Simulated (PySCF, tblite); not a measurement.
# C₃H₇Br: changes of charge, part 3 of 3

tblite 0.8.0 and PySCF 2.14.0. Atoms count from 0. The steps go on from the part before.

### Step 24. Single point (C3H7Br): TPSS/ma-def2-TZVP

Geometry: PBE0-D3(BJ)/def2-SVP, that of another charge or spin state.

What the job is given:

```
{"job": {"kind": "sp", "xc": "TPSS", "basis": "ma-def2-TZVP", "grid": 3}, "charge": 0, "multiplicity": 1}
C     -1.156181    -0.586039     0.266792
C     -0.131572     0.370933    -0.276240
C      1.325477     0.074495    -0.053503
Br    -0.581469     2.250924     0.113988
H     -1.040285    -0.702417     1.356255
H     -0.962911    -1.567733    -0.194837
H     -2.189154    -0.292984     0.038018
H     -0.320365     0.544366    -1.379628
H      1.543729    -0.015502     1.022690
H      1.534635    -0.902604    -0.517955
H      1.994405     0.821088    -0.501141
```

Log:

```text
coarse grid: 40176 points
cycle   1  E = -2692.6144196431  dE = -1.010e+00  |g| = 5.382e-01  |ddm| = 2.334e+00
cycle   2  E = -2692.5801743734  dE =  3.425e-02  |g| = 6.093e-01  |ddm| = 7.830e-01
cycle   3  E = -2692.6594376995  dE = -7.926e-02  |g| = 1.370e-01  |ddm| = 4.755e-01
cycle   4  E = -2692.6640399492  dE = -4.602e-03  |g| = 5.753e-02  |ddm| = 2.117e-01
cycle   5  E = -2692.6648558080  dE = -8.159e-04  |g| = 9.715e-03  |ddm| = 5.747e-02
cycle   6  E = -2692.6648736439  dE = -1.784e-05  |g| = 1.800e-03  |ddm| = 1.643e-02
cycle   7  E = -2692.6648745718  dE = -9.279e-07  |g| = 6.057e-04  |ddm| = 6.287e-03
final grid: 131440 points
cycle   8  E = -2692.6648278324  dE = -2.983e-08  |g| = 8.119e-04  |ddm| = 1.048e-02
cycle   9  E = -2692.6648277620  dE =  7.040e-08  |g| = 1.031e-03  |ddm| = 2.655e-03
cycle  10  E = -2692.6648279573  dE = -1.952e-07  |g| = 8.468e-05  |ddm| = 1.359e-03
cycle  11  E = -2692.6648279592  dE = -1.916e-09  |g| = 1.815e-05  |ddm| = 1.465e-04
converged SCF energy = -2692.6648279592
```

Wall time 27 s (1 thread of Arm Neoverse V1, shared host); peak memory 0.51 GiB.

### Step 25. Single point (C₃H₇Br+ (doublet), CC(C)[Br+]): TPSS/ma-def2-TZVP

Geometry: PBE0-D3(BJ)/def2-SVP.

Settings changed since step 24:

```diff
@@ -1,2 +1,2 @@
-{"job": {"kind": "sp", "xc": "TPSS", "basis": "ma-def2-TZVP", "grid": 3}, "charge": 0, "multiplicity": 1}
+{"job": {"kind": "sp", "xc": "TPSS", "basis": "ma-def2-TZVP", "grid": 3}, "charge": 1, "multiplicity": 2}
 C     -1.156181    -0.586039     0.266792
```

Log:

```text
final grid: 131440 points
cycle   1  E = -2692.0470195109  dE =  2.096e-01  |g| = 5.867e-01  |ddm| = 1.049e+00
cycle   2  E = -2691.4217310380  dE =  6.253e-01  |g| = 1.218e+00  |ddm| = 3.732e+00
cycle   3  E = -2692.2669582110  dE = -8.452e-01  |g| = 2.447e-01  |ddm| = 3.434e+00
cycle   4  E = -2692.2955516913  dE = -2.859e-02  |g| = 1.447e-01  |ddm| = 2.666e-01
cycle   5  E = -2692.3077996075  dE = -1.225e-02  |g| = 3.056e-02  |ddm| = 1.495e-01
cycle   6  E = -2692.3081779071  dE = -3.783e-04  |g| = 1.410e-02  |ddm| = 4.747e-02
cycle   7  E = -2692.3083391428  dE = -1.612e-04  |g| = 3.881e-03  |ddm| = 2.174e-02
cycle   8  E = -2692.3083474594  dE = -8.317e-06  |g| = 1.434e-03  |ddm| = 6.542e-03
cycle   9  E = -2692.3083488341  dE = -1.375e-06  |g| = 5.271e-04  |ddm| = 1.728e-03
cycle  10  E = -2692.3083490366  dE = -2.024e-07  |g| = 1.395e-04  |ddm| = 7.014e-04
cycle  11  E = -2692.3083490489  dE = -1.228e-08  |g| = 4.717e-05  |ddm| = 2.473e-04
cycle  12  E = -2692.3083490504  dE = -1.547e-09  |g| = 1.180e-05  |ddm| = 1.047e-04
converged SCF energy = -2692.3083490504
```

It took 61 s on 1 thread of Arm Neoverse V1, shared host; peak memory 0.51 GiB.

### Step 26. Single point (C3H7Br): TPSS/ma-def2-TZVP in tetrahydrofuran

Geometry: PBE0-D3(BJ)/def2-SVP.

What the job is given:

```
{"job": {"kind": "sp", "xc": "TPSS", "basis": "ma-def2-TZVP", "grid": 3, "solvent": "tetrahydrofuran"}, "charge": 0, "multiplicity": 1}
C     -1.131221    -0.606608     0.188086
C     -0.158521     0.457342    -0.269960
C      1.293741     0.067664    -0.104895
Br    -0.501136     2.124355     0.723884
H     -0.976336    -0.848749     1.250487
H     -0.973419    -1.525880    -0.400563
H     -2.173903    -0.286549     0.054891
H     -0.363307     0.740748    -1.312092
H      1.523124    -0.154831     0.948290
H      1.501587    -0.836882    -0.700740
H      1.967744     0.866489    -0.443925
```

Log:

```text
final grid: 131440 points
cycle   1  E = -2692.6756828657  dE = -3.206e-04  |g| = 2.553e-02  |ddm| = 1.772e-01
cycle   2  E = -2692.6753309520  dE =  3.519e-04  |g| = 4.626e-02  |ddm| = 7.410e-02
cycle   3  E = -2692.6758898278  dE = -5.589e-04  |g| = 4.748e-03  |ddm| = 4.055e-02
cycle   4  E = -2692.6758961279  dE = -6.300e-06  |g| = 1.313e-03  |ddm| = 7.135e-03
cycle   5  E = -2692.6758964563  dE = -3.284e-07  |g| = 2.254e-04  |ddm| = 1.169e-03
cycle   6  E = -2692.6758964627  dE = -6.375e-09  |g| = 3.678e-05  |ddm| = 2.211e-04
converged SCF energy = -2692.6758964627
```

It took 17 s on 1 thread of Arm Neoverse V1, shared host; peak memory 0.79 GiB.

### Step 27. Single point (C₃H₇Br+ (doublet), CC(C)[Br+]): TPSS/ma-def2-TZVP in tetrahydrofuran

Geometry: PBE0-D3(BJ)/def2-SVP.

What the job is given:

```
{"job": {"kind": "sp", "xc": "TPSS", "basis": "ma-def2-TZVP", "grid": 3, "solvent": "tetrahydrofuran"}, "charge": 1, "multiplicity": 2}
C     -1.156181    -0.586039     0.266792
C     -0.131572     0.370933    -0.276240
C      1.325477     0.074495    -0.053503
Br    -0.581469     2.250924     0.113988
H     -1.040285    -0.702417     1.356255
H     -0.962911    -1.567733    -0.194837
H     -2.189154    -0.292984     0.038018
H     -0.320365     0.544366    -1.379628
H      1.543729    -0.015502     1.022690
H      1.534635    -0.902604    -0.517955
H      1.994405     0.821088    -0.501141
```

Log:

```text
final grid: 131440 points
cycle   1  E = -2692.3892266753  dE = -2.712e-04  |g| = 2.436e-02  |ddm| = 1.425e-01
cycle   2  E = -2692.3879446377  dE =  1.282e-03  |g| = 5.321e-02  |ddm| = 5.926e-02
cycle   3  E = -2692.3895197850  dE = -1.575e-03  |g| = 9.911e-03  |ddm| = 4.971e-02
cycle   4  E = -2692.3895765738  dE = -5.679e-05  |g| = 1.804e-03  |ddm| = 1.305e-02
cycle   5  E = -2692.3895781544  dE = -1.581e-06  |g| = 3.441e-04  |ddm| = 1.851e-03
cycle   6  E = -2692.3895782054  dE = -5.097e-08  |g| = 1.211e-04  |ddm| = 3.187e-04
cycle   7  E = -2692.3895782138  dE = -8.419e-09  |g| = 2.863e-05  |ddm| = 1.404e-04
converged SCF energy = -2692.3895782138
```

Wall time 33 s (1 thread of Arm Neoverse V1, shared host); peak memory 0.78 GiB.

### Step 28. Changes of charge: TPSS/ma-def2-TZVP

This step combines the energies above: geometries from PBE0-D3(BJ)/def2-SVP, zero-point and thermal terms from PBE0-D3(BJ)/def2-SVP.

What the job is given:

```
{"job": {"kind": "rx", "dirs": [1], "geom": {"xc": "PBE0", "basis": "def2-SVP", "d3": "d3bj", "grid": 1}, "hess": 1, "level": {"xc": "TPSS", "basis": "ma-def2-TZVP", "grid": 3, "solvents": ["tetrahydrofuran"]}}, "charge": 0, "multiplicity": 1}
C     -1.131221    -0.606608     0.188086
C     -0.158521     0.457342    -0.269960
C      1.293741     0.067664    -0.104895
Br    -0.501136     2.124355     0.723884
H     -0.976336    -0.848749     1.250487
H     -0.973419    -1.525880    -0.400563
H     -2.173903    -0.286549     0.054891
H     -0.363307     0.740748    -1.312092
H      1.523124    -0.154831     0.948290
H      1.501587    -0.836882    -0.700740
H      1.967744     0.866489    -0.443925
```

Output (the driver's rows laid out field by field):

```text
ionisation and electron attachment, TPSS/ma-def2-TZVP // PBE0-D3(BJ)/def2-SVP

row 1
  change                  oxidation
  charge                  1
  multiplicity            2
  vertical_ev             10.0119
  vertical_s2             0.753
  formula                 C3H7Br
  smiles                  CC(C)[Br+]
  kept                    yes
  pieces                  1
  point_group             Cs
  adiabatic_electronic_ev 9.8988
  adiabatic_ev            9.8054
  free_energy_ev          9.7771
  s2                      0.752
  bonds_moved             1 7 1.099 1.133; 1 2 1.513 1.503; 0 1 1.513 1.503
  spin_on                 3 Br 0.748; 7 H 0.093
  charge_moved            3 Br 0.612; 7 H 0.081
  vertical_back_ev        9.7003
  relaxation_parent_ev    0.1985
  relaxation_ion_ev       0.1131
  reorganisation_ev       0.3116
  solution                solvent tetrahydrofuran, absolute_potential_v 7.6695, solvation_parent_kj -9.91, solvation_ion_kj -213.27
```

Run time: 4 min. Hardware: 1 thread of Arm Neoverse V1, shared host; peak memory 0.78 GiB.

Energy taken up on oxidation, or given off on reduction (eV; adiabatic with zero-point energy):

| change | product | vertical | adiabatic | free energy | reorganisation | ⟨S²⟩ |
| --- | --- | --- | --- | --- | --- | --- |
| oxidation (multiplicity 2) | CC(C)[Br+] | 10.01 | 9.81 | 9.78 | 0.31 | 0.75 |

On oxidation to multiplicity 2 charge changes most on Br3 (+0.61 e), H7 (+0.08 e); the spin sits on Br3 (0.75), H7 (0.09); the bond C1–H7 goes from 1.099 to 1.133 Å; the absolute potential is 7.67 V in tetrahydrofuran.

### Step 29. Summary of results

What follows sums up all 3 parts.

| quantity | value |
| --- | --- |
| strongest single infrared mode (GFN2-xTB) | 1237 cm⁻¹, 65 km/mol |
| zero-point energy (GFN2-xTB) | 58.1 kcal/mol |
| point group | Cs |
| rotational constants (main isotopes) | 8.06, 2.91, 2.29 GHz |
| ionisation energy (wB97X-D3(BJ)/ma-def2-TZVP) | vertical 10.31 eV, adiabatic 10.18 eV |
| ionisation energy (B97-2/def2-TZVPD) | vertical 10.08 eV, adiabatic 9.90 eV |
| ionisation energy (TPSS/ma-def2-TZVP) | vertical 10.01 eV, adiabatic 9.81 eV |

**Reading.** All 27 modes are real, so the xTB geometry is a minimum. The strongest single mode, at 1237 cm⁻¹, moves mainly H7. GFN2-xTB is a fitted tight-binding method: band positions and strengths are rough. Its intensities can rank the bands wrongly. Over 2 steps the energy fell by 0.020 eV; of the close pairs, C0–H5 changed most, 1.089 to 1.103 Å (PBE0/def2-SVP). Steps that list no spin-orbit terms leave them out, which matters at and beside the heavy atoms. At wB97X-D3(BJ)/ma-def2-TZVP, relaxation with the zero-point term after oxidation moves the energy taken up from 10.31 eV (vertical) to 10.18 eV (adiabatic, with zero-point energy).
